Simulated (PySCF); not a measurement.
# GeBrF2 (SMILES [F][Ge]([F])[Br]): UHF/x2c-SVPall (sfX2C)

Aim: the vertical ionisation energy of GeBrF2 at UHF/x2c-SVPall (sfX2C), from 2 runs. The job is set up through a Python script.

The calculation is run with PySCF 2.14.0.

### Step 1. Starting point

GeBrF2: 4 atoms, total charge 0, spin state doublet. SMILES: `[F][Ge]([F])[Br]`. Geometry: relaxed at PBE0-D4/def2-TZVP.

Bond lengths: F1–Ge2 1.727 Å, Ge2–F3 1.727 Å, Ge2–Br4 2.302 Å. Angles: F1–Ge2–F3 103.8°, F1–Ge2–Br4 108.9°, F3–Ge2–Br4 108.9°.

### Step 2. A single-point energy at UHF/x2c-SVPall (sfX2C)

input.xyz reads:

```xyz
4
BrF2Ge
F      1.069500     0.798500     0.998700
Ge    -0.237900    -0.184000     0.443600
F      0.543700    -1.585500    -0.194900
Br    -1.319700     0.910900    -1.267700
```

run.py reads:

```python
from pyscf import gto

mol = gto.M(
    atom='input.xyz',
    basis='x2c-svpall',
    verbose=3,
    max_memory=1860,
    spin=1,
)

calc0 = mol.UHF()
calc0 = calc0.sfx2c1e()
calc0.conv_tol = 1e-10
calc0.kernel()
if not calc0.converged:
    calc0 = calc0.newton().run(calc0.mo_coeff, calc0.mo_occ)

e_final = calc0.e_tot
print('Final energy', e_final)
```

Launch:

```
$ OMP_NUM_THREADS=1 python run.py
```

Output:

```text
converged SCF energy = -4899.6953741055  <S^2> = 0.76256264  2S+1 = 2.0125234
Final energy -4899.695374105503
```

Run time: 3.9 s. Hardware: 1 thread of Arm Neoverse V1, shared host; peak memory 0.21 GiB.

### Step 3. The singlet cation, same level

input.py reads:

```python
from pyscf import gto, scf

mol = gto.M(
    atom='''
F        1.069500       0.798500       0.998700
Ge      -0.237900      -0.184000       0.443600
F        0.543700      -1.585500      -0.194900
Br      -1.319700       0.910900      -1.267700
''',
    charge=1,
    verbose=3,
    basis='x2c-svpall',
    max_memory=1860,
    spin=0,
)

calc0 = scf.RHF(mol)
calc0 = calc0.sfx2c1e()
calc0.conv_tol = 1e-10
calc0.kernel()
if not calc0.converged:
    calc0 = calc0.newton().run(calc0.mo_coeff, calc0.mo_occ)

energy = calc0.e_tot
print('E = %.10f Eh' % energy)
```

Launch:

```
$ OMP_NUM_THREADS=1 python input.py
```

Output:

```text
converged SCF energy = -4899.30978867243
E = -4899.3097886724 Eh
```

Run time: 2.9 s. Hardware: 1 thread of Arm Neoverse V1, shared host; peak memory 0.2 GiB.

### Step 4. Results

Level: UHF/x2c-SVPall (sfX2C).

| quantity | value |
| --- | --- |
| doublet GeBrF2: total energy | -4899.69537 Eh |
| doublet GeBrF2: dipole moment | 2.51 D |
| doublet GeBrF2: HOMO energy (highest over α and β) | -11.23 eV |
| doublet GeBrF2: LUMO energy (lowest over α and β) | -0.97 eV |
| doublet GeBrF2: ⟨S²⟩ | 0.763 |
| singlet cation: total energy | -4899.30979 Eh |
| singlet cation: HOMO energy | -18.87 eV |
| singlet cation: LUMO energy | -9.61 eV |
| singlet cation: HOMO–LUMO gap | 9.26 eV |
| vertical ionisation energy (to the singlet cation) | 10.492 eV |

Removing an electron at fixed nuclei costs 10.49 eV (242 kcal/mol). Only the singlet of the ionised species was computed; a triplet could lie lower. Mulliken charges (doublet GeBrF2) run from -0.51 on F1 to +1.29 on Ge2; they depend strongly on the basis.
